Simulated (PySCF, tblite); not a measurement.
# C5H12BrFGe: geometry, infrared bands and NMR shifts

Aim: predict the infrared bands and NMR shifts of C5H12BrFGe (`C[CH](C)[GeH2][C@H](F)CBr`).

Computed with tblite 0.8.0 and PySCF 2.14.0, with density-fitted response routines of our own, on a single molecule in the gas phase. Atoms count from 0, in the outputs and in this text.

## (1) The starting structure

20 atoms, charge 0, multiplicity 1; geometry from: force field or distance geometry start.

Bonds of the start (Å): C0–C1 1.52, C1–C2 1.52, C1–Ge3 1.94, Ge3–C4 1.95, C4–F5 1.40, C4–C6 1.52, C6–Br7 1.95, C0–H8 1.11, C0–H9 1.14, C0–H10 1.13, C1–H11 1.10, C2–H12 1.10, C2–H13 1.10, C2–H14 1.11, Ge3–H15 1.57, Ge3–H16 1.55, C4–H17 1.12, C6–H18 1.12, C6–H19 1.09.

## (2) Geometry optimisation with GFN2-xTB

Job settings and geometry (Å):

```
{"job": {"kind": "relax", "xc": "GFN2-xTB", "basis": "xTB"}, "charge": 0, "multiplicity": 1}
C     -1.892300    -1.337100    -0.018700
C     -1.284700    -0.037500    -0.514400
C     -2.313500     1.041600    -0.212100
Ge     0.370900     0.270400     0.454200
C      1.842100     0.036700    -0.796600
F      1.695300    -1.171000    -1.479900
C      3.181700     0.012300    -0.082100
Br     3.428900     1.686400     0.885300
H     -1.137600    -2.063100     0.358600
H     -2.676600    -1.113600     0.772100
H     -2.388600    -1.807100    -0.919700
H     -1.061600    -0.094000    -1.593900
H     -2.312100     1.818500    -0.990700
H     -2.195500     1.456900     0.804300
H     -3.303700     0.540000    -0.290500
H      0.541800    -0.801400     1.593100
H      0.437900     1.650500     1.152600
H      1.886700     0.898100    -1.504900
H      3.147200    -0.783400     0.710200
H      4.028500    -0.192500    -0.739700
```

The run is started by

```
OMP_NUM_THREADS=1 python probes_run.py task.json out
```

One launch serves the whole session: the jobs run in the order shown.

Log:

```text
step      E/eV     max force
  0    -749.11543    1.643
  1    -749.31644    1.016
  2    -749.41602    0.667
  3    -749.45203    0.569
  4    -749.49137    0.381
  5    -749.51004    0.359
  6    -749.53239    0.366
  7    -749.55381    0.385
  8    -749.57595    0.297
  9    -749.59071    0.258
 10    -749.60059    0.251
 11    -749.60823    0.233
 12    -749.61576    0.221
 13    -749.62292    0.196
 14    -749.62883    0.195
 15    -749.63379    0.174
 16    -749.63861    0.180
 17    -749.64297    0.156
 18    -749.64669    0.118
 19    -749.65050    0.178
 20    -749.65583    0.253
 21    -749.66405    0.258
 22    -749.67534    0.304
 23    -749.68779    0.282
 24    -749.69982    0.267
 25    -749.71133    0.288
 26    -749.72147    0.304
 27    -749.72111    0.350
 28    -749.73432    0.182
 29    -749.73762    0.120
 30    -749.74149    0.118
 31    -749.74328    0.136
 32    -749.74677    0.115
 33    -749.74881    0.104
 34    -749.75033    0.078
 35    -749.75133    0.074
 36    -749.75228    0.064
 37    -749.75319    0.075
 38    -749.75419    0.083
 39    -749.75510    0.083
 40    -749.75575    0.054
 41    -749.75620    0.046
 42    -749.75662    0.058
 43    -749.75713    0.070
 44    -749.75774    0.069
 45    -749.75835    0.076
 46    -749.75888    0.053
 47    -749.75931    0.065
 48    -749.75962    0.052
 49    -749.75983    0.038
 50    -749.75998    0.028
 51    -749.76011    0.035
 52    -749.76027    0.039
 53    -749.76043    0.047
 54    -749.76056    0.042
 55    -749.76066    0.027
 56    -749.76076    0.028
 57    -749.76089    0.038
 58    -749.76105    0.048
 59    -749.76122    0.037
 60    -749.76136    0.027
 61    -749.76149    0.025
 62    -749.76165    0.036
 63    -749.76182    0.035
 64    -749.76196    0.028
 65    -749.76209    0.023
 66    -749.76223    0.038
 67    -749.76242    0.053
 68    -749.76266    0.045
 69    -749.76288    0.033
 70    -749.76308    0.034
 71    -749.76331    0.056
 72    -749.76362    0.072
 73    -749.76398    0.059
 74    -749.76432    0.048
 75    -749.76467    0.045
 76    -749.76514    0.080
 77    -749.76583    0.113
 78    -749.76660    0.105
 79    -749.76722    0.054
 80    -749.76765    0.049
 81    -749.76810    0.060
 82    -749.76874    0.083
 83    -749.76936    0.069
 84    -749.76977    0.034
 85    -749.77004    0.043
 86    -749.77033    0.052
 87    -749.77074    0.064
 88    -749.77118    0.061
 89    -749.77152    0.042
 90    -749.77176    0.041
 91    -749.77203    0.044
 92    -749.77256    0.068
 93    -749.77334    0.075
 94    -749.77410    0.057
 95    -749.77463    0.052
 96    -749.77499    0.041
 97    -749.77535    0.041
 98    -749.77579    0.039
 99    -749.77616    0.033
100    -749.77638    0.032
101    -749.77654    0.030
102    -749.77670    0.033
103    -749.77694    0.028
104    -749.77711    0.030
105    -749.77723    0.027
106    -749.77736    0.031
107    -749.77753    0.032
108    -749.77777    0.030
109    -749.77803    0.037
110    -749.77830    0.040
111    -749.77864    0.043
112    -749.77911    0.052
113    -749.77971    0.053
114    -749.78027    0.042
115    -749.78064    0.034
116    -749.78087    0.035
117    -749.78108    0.037
118    -749.78132    0.039
119    -749.78159    0.032
120    -749.78188    0.036
121    -749.78207    0.036
122    -749.78227    0.031
123    -749.78246    0.023
124    -749.78261    0.022
125    -749.78270    0.020
126    -749.78283    0.023
127    -749.78300    0.029
128    -749.78321    0.028
129    -749.78338    0.022
130    -749.78351    0.026
131    -749.78363    0.024
132    -749.78377    0.028
133    -749.78400    0.037
134    -749.78441    0.040
135    -749.78494    0.056
136    -749.78549    0.065
137    -749.78601    0.056
138    -749.78651    0.057
139    -749.78695    0.044
140    -749.78740    0.041
141    -749.78774    0.033
142    -749.78796    0.036
143    -749.78816    0.034
144    -749.78845    0.033
145    -749.78871    0.036
146    -749.78898    0.035
147    -749.78919    0.025
148    -749.78938    0.027
149    -749.78955    0.031
150    -749.78972    0.026
151    -749.78988    0.029
152    -749.79003    0.026
153    -749.79018    0.035
154    -749.79036    0.038
155    -749.79058    0.037
156    -749.79081    0.032
157    -749.79102    0.033
158    -749.79122    0.034
159    -749.79142    0.029
160    -749.79165    0.037
161    -749.79187    0.039
162    -749.79205    0.031
163    -749.79218    0.024
164    -749.79231    0.025
165    -749.79242    0.021
166    -749.79252    0.022
167    -749.79262    0.021
168    -749.79273    0.022
169    -749.79285    0.024
170    -749.79299    0.039
171    -749.79316    0.043
172    -749.79335    0.039
173    -749.79353    0.029
174    -749.79367    0.023
175    -749.79376    0.022
176    -749.79383    0.019
177    -749.79387    0.012
178    -749.79390    0.011
179    -749.79393    0.013
180    -749.79397    0.014
181    -749.79400    0.011
182    -749.79403    0.009
```

Relaxation path: (not every step is listed)

```csv
step,energy from step 0 (eV),largest force (eV/Å)
0,0.0000,1.6434
1,-0.2010,1.0159
2,-0.3006,0.6670
3,-0.3366,0.5693
4,-0.3759,0.3807
5,-0.3946,0.3588
6,-0.4170,0.3665
7,-0.4384,0.3849
8,-0.4605,0.2973
24,-0.5844,0.2668
40,-0.6403,0.0544
56,-0.6453,0.0279
72,-0.6482,0.0720
88,-0.6558,0.0606
104,-0.6617,0.0298
120,-0.6665,0.0365
136,-0.6701,0.0648
152,-0.6746,0.0264
168,-0.6773,0.0216
177,-0.6784,0.0117
178,-0.6785,0.0112
179,-0.6785,0.0132
180,-0.6785,0.0141
181,-0.6786,0.0108
182,-0.6786,0.0093
```

Close pairs (by a distance rule), those that changed most:

```csv
bond,before (Å),after (Å),change (Å)
Ge3–C4,1.945,2.020,+0.075
Ge3–H15,1.573,1.511,-0.062
C1–Ge3,1.943,2.000,+0.057
C0–H9,1.136,1.089,-0.047
C0–H10,1.131,1.089,-0.042
Ge3–H16,1.548,1.506,-0.042
C6–H18,1.123,1.090,-0.033
C0–H8,1.113,1.088,-0.025
```

The end geometry stands in the next job.

## (3) Harmonic vibrations with GFN2-xTB

Job settings and geometry (Å):

```
{"job": {"kind": "ir", "xc": "GFN2-xTB", "basis": "xTB"}, "charge": 0, "multiplicity": 1}
C     -1.628804    -1.396237    -0.216319
C     -1.387151     0.076092    -0.526446
C     -2.551129     0.935294    -0.049133
Ge     0.327545     0.694857     0.296183
C      1.902762    -0.014670    -0.750070
F      1.540979    -1.226663    -1.323526
C      3.124937    -0.257897     0.105798
Br     3.575939     1.390051     1.000249
H     -0.807332    -2.009396    -0.581598
H     -1.723501    -1.546022     0.858470
H     -2.546759    -1.739858    -0.690590
H     -1.293120     0.190670    -1.610732
H     -2.384033     1.984066    -0.291366
H     -2.670159     0.849760     1.029978
H     -3.478902     0.615672    -0.521593
H      0.487454     0.192506     1.712036
H      0.448989     2.195903     0.335496
H      2.152657     0.644657    -1.589646
H      2.913698    -0.996413     0.879200
H      3.990779    -0.571695    -0.479124
```

Log:

```text
mode    cm-1     km/mol
  1      31.0      0.02
  2      41.0      0.04
  3      57.9      2.29
  4      92.5      2.69
  5     123.1      9.79
  6     205.7      3.22
  7     216.8      0.52
  8     225.7      0.28
  9     241.8      2.00
 10     273.1      2.97
 11     306.1     15.81
 12     324.2     16.50
 13     384.0     18.32
 14     423.9     33.63
 15     522.4     18.14
 16     545.8     29.65
 17     662.1      4.89
 18     675.5    201.04
 19     682.6    113.67
 20     823.2    183.51
 21     895.1      5.72
 22     929.0      6.60
 23     941.5      3.42
 24     988.7      4.02
 25     994.7     45.82
 26    1037.4     24.76
 27    1066.3      2.63
 28    1091.4      5.60
 29    1135.4      0.37
 30    1168.4      2.39
 31    1221.6     16.27
 32    1229.2     12.95
 33    1249.6      7.33
 34    1289.6      1.54
 35    1295.2      0.15
 36    1409.5      4.57
 37    1420.9      2.22
 38    1443.1      4.35
 39    1487.0      0.58
 40    1496.9      3.05
 41    1498.5      3.74
 42    1505.1      5.79
 43    1916.2    276.83
 44    1997.5    400.31
 45    2904.0     29.86
 46    2918.7     38.20
 47    2977.2     12.95
 48    2989.6      8.10
 49    3005.4     12.06
 50    3006.9     19.20
 51    3009.4     77.91
 52    3014.7     31.63
 53    3018.0     60.77
 54    3028.3     15.32
```

Which atoms move in the most intense modes:

| cm⁻¹ | km/mol | atoms |
| --- | --- | --- |
| 676 | 201.0 | H16 29 %, H15 29 %, C6 26 % |
| 683 | 113.7 | C6 42 %, H16 28 % |
| 823 | 183.5 | H16 49 %, H15 48 % |
| 995 | 45.8 | C4 55 %, F5 33 % |
| 1916 | 276.8 | H15 68 %, H16 31 % |
| 1998 | 400.3 | H16 68 %, H15 30 % |
| 3009 | 77.9 | H14 35 %, H13 32 %, H9 19 % |
| 3018 | 60.8 | H14 29 %, H13 28 %, H10 27 % |

## (4) Shielding tensors: PBE0/pcSseg-1

Same as in step 3 but for these lines:

```diff
@@ -1,2 +1,2 @@
-{"job": {"kind": "ir", "xc": "GFN2-xTB", "basis": "xTB"}, "charge": 0, "multiplicity": 1}
+{"job": {"kind": "nmr", "xc": "PBE0", "basis": "pcSseg-1"}, "charge": 0, "multiplicity": 1}
 C     -1.628804    -1.396237    -0.216319
```

With the program's defaults for keys left out, this is: GIAO PBE0/pcSseg-1 NMR shielding, non-relativistic, gas phase.

Log:

```text
coarse grid: 75616 points
cycle   1  E = -4947.2171967732  dE = -1.290e+00  |g| = 1.190e+00  |ddm| = 3.984e+00
cycle   2  E = -4947.1531583627  dE =  6.404e-02  |g| = 1.172e+00  |ddm| = 1.208e+00
cycle   3  E = -4947.3109848389  dE = -1.578e-01  |g| = 2.501e-01  |ddm| = 8.880e-01
cycle   4  E = -4947.3206274951  dE = -9.643e-03  |g| = 7.524e-02  |ddm| = 1.982e-01
cycle   5  E = -4947.3213804509  dE = -7.530e-04  |g| = 1.327e-02  |ddm| = 5.065e-02
cycle   6  E = -4947.3214077098  dE = -2.726e-05  |g| = 3.046e-03  |ddm| = 1.271e-02
cycle   7  E = -4947.3214097449  dE = -2.035e-06  |g| = 1.281e-03  |ddm| = 3.812e-03
final grid: 158224 points
cycle   8  E = -4947.3214149739  dE =  3.225e-07  |g| = 1.758e-03  |ddm| = 3.234e-03
cycle   9  E = -4947.3214140986  dE =  8.753e-07  |g| = 2.549e-03  |ddm| = 3.885e-03
cycle  10  E = -4947.3214157315  dE = -1.633e-06  |g| = 1.424e-04  |ddm| = 2.359e-03
cycle  11  E = -4947.3214157353  dE = -3.889e-09  |g| = 1.589e-05  |ddm| = 1.120e-04
cycle  12  E = -4947.3214157354  dE = -4.275e-11  |g| = 6.262e-06  |ddm| = 2.059e-05
converged SCF energy = -4947.3214157354

GIAO shielding tensors (ppm)
atom      isotropic    diamagn.    paramagn.     s11        s22        s33       span
  0 C      163.962     247.972     -84.010    150.709    155.874    185.304     34.595
  1 C      165.559     248.687     -83.128    159.479    165.664    171.534     12.055
  2 C      164.141     246.511     -82.370    146.676    158.898    186.849     40.174
  3 Ge    1439.293    2756.512   -1317.219   1338.824   1408.983   1570.072    231.248
  4 C       93.995     244.452    -150.457     43.921     76.678    161.387    117.466
  5 F      394.845     476.689     -81.844    340.984    394.074    449.477    108.494
  6 C      142.372     247.954    -105.582    117.342    145.066    164.707     47.366
  7 Br    2431.850    3123.051    -691.201   2081.970   2227.416   2986.164    904.195
  8 H       29.957      31.286      -1.330     23.553     30.699     35.619     12.067
  9 H       30.796      31.177      -0.381     26.793     29.369     36.227      9.433
 10 H       30.506      29.808       0.697     25.987     27.313     38.216     12.229
 11 H       30.100      33.016      -2.915     26.260     28.735     35.306      9.046
 12 H       30.283      29.618       0.665     24.738     28.847     37.265     12.528
 13 H       30.733      29.967       0.767     26.444     29.372     36.384      9.940
 14 H       30.431      28.616       1.815     25.872     27.318     38.103     12.231
 15 H       27.846      30.574      -2.728     20.649     26.079     36.810     16.160
 16 H       27.261      30.567      -3.305     18.942     25.607     37.236     18.294
 17 H       26.482      30.327      -3.845     23.466     27.261     28.718      5.252
 18 H       28.074      29.260      -1.186     23.457     26.779     33.986     10.530
 19 H       27.727      27.170       0.557     20.916     26.801     35.464     14.547
```

It took 94 s on 1 thread of Arm Neoverse V1, shared host; peak memory 1.2 GiB.

Shifts follow as δ = σ(reference) − σ, with reference shieldings (ppm) from runs at the same level and on the same kind of geometry: 1H TMS 31.72, 13C TMS 186.9, 19F CFCl3 170.9, 73Ge GeMe4 1331, 79Br HBr 2622. The references are single molecules in the gas phase, so shifts against H2O, NH3, PH3, H3PO4 or CFCl3 are not on the usual liquid scales and can be off by tens of ppm. Atoms listed in one row are averaged.

```
        atoms                               environment  σ (ppm)  δ (ppm)
           C4                 sp3 CH bonded to F and Ge     94.0     92.9
           C6                      sp3 CH2 bonded to Br    142.4     44.6
           C0                             methyl carbon    164.0     23.0
           C2                             methyl carbon    164.1     22.8
           C1                       sp3 CH bonded to Ge    165.6     21.4
          H17  hydrogen on an sp3 CH bonded to F and Ge    26.48     5.24
          H16     hydrogen on a germanium bonded to 2 C    27.26     4.46
          H19       hydrogen on an sp3 CH2 bonded to Br    27.73     3.99
          H15     hydrogen on a germanium bonded to 2 C    27.85     3.87
          H18       hydrogen on an sp3 CH2 bonded to Br    28.07     3.64
          H11        hydrogen on an sp3 CH bonded to Ge    30.10     1.62
  H8, H9, H10               hydrogen on a methyl carbon    30.42     1.30
H12, H13, H14               hydrogen on a methyl carbon    30.48     1.23
          Ge3              germanium bonded to 2 C, 2 H     1439     -108
           F5                 fluorine on an sp3 carbon    394.8   -223.9
          Br7                       bromine bonded to C     2432      190
```

Charges from the same density, by scheme (e):

| atoms | Mulliken | IAO | Hirshfeld | ESP fit |
| --- | --- | --- | --- | --- |
| C0 | -0.22 | -0.41 | -0.12 | -0.55 |
| C1 | -0.59 | -0.31 | -0.09 | 0.47 |
| C2 | -0.21 | -0.41 | -0.12 | -0.48 |
| Ge3 | 0.43 | 0.57 | 0.31 | -0.07 |
| C4 | -0.05 | -0.05 | -0.02 | 0.35 |
| F5 | -0.33 | -0.33 | -0.11 | -0.26 |
| C6 | -0.16 | -0.30 | -0.06 | -0.67 |
| Br7 | -0.17 | -0.04 | -0.01 | -0.04 |

Mayer bond orders: C0–C1 1.01, C1–C2 1.01, C1–Ge3 0.92, Ge3–C4 0.83, C4–F5 0.82, C4–C6 0.99, C6–Br7 0.99.

The fields below are evaluated on a grid from the run's orbitals.

Frontier orbitals at PBE0/pcSseg-1, with the share of their density that lies nearest to each atom:

```csv
orbital,energy (eV),lies on
HOMO,-7.84,C1 25 %; Ge3 15 %; Br7 13 %
LUMO,-0.10,"Br7 43 %; C6 26 %; H18, H19 about 7 % each"
```

ELF in a plane through or near 7 of the atoms.

Ten even steps from ' ' (0.00) to '@' (1.00):
```
                                                        
                                                        
                        ....                            
          ::::::..    --@@@@##                          
      ::==**####++..  %%@@@@@@::  ..@@@@++              
    ..==**%%%%%%##::  %%@@@@@@::  **@@@@%%              
    ::++##%%%%%%##::  **@@@@##..  **@@@@##..            
    ..==**####**--  ..--::..::::  --%%##****++          
        ..::----....****..--::##**##==::@@@@@@**        
          --++++##++##@@--..==%%..==%%**@@@@@@**        
      ::%%@@@@++@@**::##++--++++::::==..==@@%%..        
      **@@@@@@++++++==--..  ..==##%%--                  
      ::@@@@@@..  --##%%++    ==++++##%%##              
        ::**--  ..**%%%%**  ++@@##++@@@@@@++            
                  --++==::  %%@@%%--@@@@@@==            
                    ....    ##@@**..++%%##              
                              ..                        
                                                        
                                                        
                                                        
```
The map spans 13.2 Å across and 9.7 Å up, centred on the molecule. Atoms in the plane (x, y in Å): C1 (1.4, 0.0), C2 (2.6, 0.9), C4 (-1.9, -0.2), H12 (2.4, 1.9), H14 (3.5, 0.5), H16 (-0.4, 2.2), H19 (-4.0, -0.6).

On the surface of density 0.002 e/bohr³ the electrostatic potential runs from -0.80 V near F5 to 0.99 V near H19.

## (5) Results

| quantity | value |
| --- | --- |
| strongest single infrared mode (GFN2-xTB) | 1998 cm⁻¹, 400 km/mol |
| zero-point energy (GFN2-xTB) | 96.4 kcal/mol |
| 13C shifts against TMS (PBE0/pcSseg-1) | 92.9, 44.6, 23.0, 22.8, 21.4 ppm |
| 1H shifts against TMS (PBE0/pcSseg-1, means over atoms taken as alike) | 5.24, 4.46, 3.99, 3.87, 3.64, 1.62, 1.30, 1.23 ppm |
| 73Ge shifts against GeMe4 (PBE0/pcSseg-1) | -108 ppm |
| 19F shifts against CFCl3 (PBE0/pcSseg-1) | -223.9 ppm |
| 79Br shifts against HBr (PBE0/pcSseg-1) | 190 ppm |
| surface potential, least and greatest | -0.80 V and 0.99 V |

What this shows: The optimisation took 182 steps and gained 0.679 eV; among the close pairs (by a distance rule), Ge3–C4 changed most, from 1.945 to 2.020 Å. All 54 modes are real, so the xTB geometry is a minimum. The strongest single mode, at 1998 cm⁻¹, moves mainly H16. Unscaled tight-binding wavenumbers are off by several per cent, some by more. Its intensities can rank the bands wrongly. C6 stands next to heavy halogen, whose spin-orbit shielding this run leaves out, so the computed shift lies too far downfield, most of all for carbon beside Br or I. C4 (sp3 CH bonded to F and Ge) lies farthest downfield among carbon, at 92.9 ppm; deshielded by the electronegative neighbour. The most deshielded hydrogen is H17 (hydrogen on an sp3 CH bonded to F and Ge), at 5.24 ppm: its carbon carries F, which withdraws density. At PBE0/pcSseg-1: The largest span, 904 ppm, is at Br7, where the paramagnetic term is -691 ppm. Spin-orbit coupling is left out, which matters for shieldings and couplings at and beside the heavy atoms.
